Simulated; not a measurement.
# RbCaBr3: the cost of one run

Program: an electronic-structure code. Level of theory: DFT PBE, scalar-relativistic, plane waves, PAW. These are calculated values, not measurements.

3 further runs of the same task are left out: 1 that didn't finish, 2 set aside as unsound or not needed.

## 1. The structure to begin with

It takes space group Pm-3m (No. 221, cubic). The conventional cell has a = 5.737 Å, b = 5.737 Å, c = 5.737 Å, α = 90.00°, β = 90.00°, γ = 90.00°. Rb (site symmetry m-3m) has 12 Br at 4.06 Å as nearest neighbours. Ca (site symmetry m-3m) has 6 Br at 2.87 Å as nearest neighbours. Br (site symmetry 4/mmm) is surrounded by 2 Ca at 2.87 Å and 4 Rb at 4.06 Å.

As a file:

```
CELL_PARAMETERS angstrom
5.73669 0.00000 0.00000
0.00000 5.73669 0.00000
0.00000 0.00000 5.73669
ATOMIC_POSITIONS crystal
Rb 0.50000 0.50000 0.50000
Ca 0.00000 0.00000 0.00000
Br 0.50000 0.00000 0.00000
Br 0.00000 0.50000 0.00000
Br 0.00000 0.00000 0.50000
```

It goes back to an entry of the Materials Project, which need not be the stable form.

It is the result of an earlier relaxation at this level (volume 37.76 Å³/atom; gap on the mesh: 4.06 eV).

## 2. Zero of energy

Reference values: F = -13443.4794 eV; pressure -0.05 GPa; largest force 0.000 eV/Å; gap on the mesh 4.06 eV. It was computed beforehand with the settings of the runs below.

## 3. The disturbance

All atoms moved at random, sigma 0.25 Å a component. Displacements in the unstrained cell, with the mean shift removed:

```csv
atom,ux (Å),uy (Å),uz (Å)
Rb1,0.047,0.063,0.395
Ca2,0.052,0.385,-0.294
Br3,0.167,-0.138,-0.024
Br4,-0.220,-0.112,-0.224
Br5,-0.047,-0.197,0.147
```

## 4. Single point of the disturbed structure

input.yaml

```yaml
crystal:
  lattice:
    - [5.73669, 0.0, 0.0]
    - [0.0, 5.73669, 0.0]
    - [0.0, 0.0, 5.73669]
  atoms:
    - { symbol: Rb, position: [0.5082198825, 0.5109631026, 0.5688155412] }
    - { symbol: Ca, position: [0.0090556073, 0.0671050552, -0.0511928623] }
    - { symbol: Br, position: [0.5291797066, -0.0240949798, -0.0041091846] }
    - { symbol: Br, position: [-0.0382968675, 0.4804340783, -0.0390950071] }
    - { symbol: Br, position: [-0.0081583288, -0.0344072563, 0.5255815127] }
basis:
  ecutwfc: 420
kpoints:
  mp_grid: { grid: [4, 4, 4] }
hamiltonian:
  xc: pbe
scf:
  occupations: { method: gaussian, width: 0.05 }
output:
  forces: true
  stress: true
  eigenvalues: true
```

Command:

```sh
> dft run input.yaml --threads 1 --pin off --max-ram 2560MiB --backend cpu --events-out ev --progress --plain --runs-dir out
```

What time and memory should one allow on 1 thread of Intel Xeon Platinum 8223CL at 3.00GHz (Skylake/Cascade Lake), shared host?

About 12 s, with a peak of 0.48 GiB.
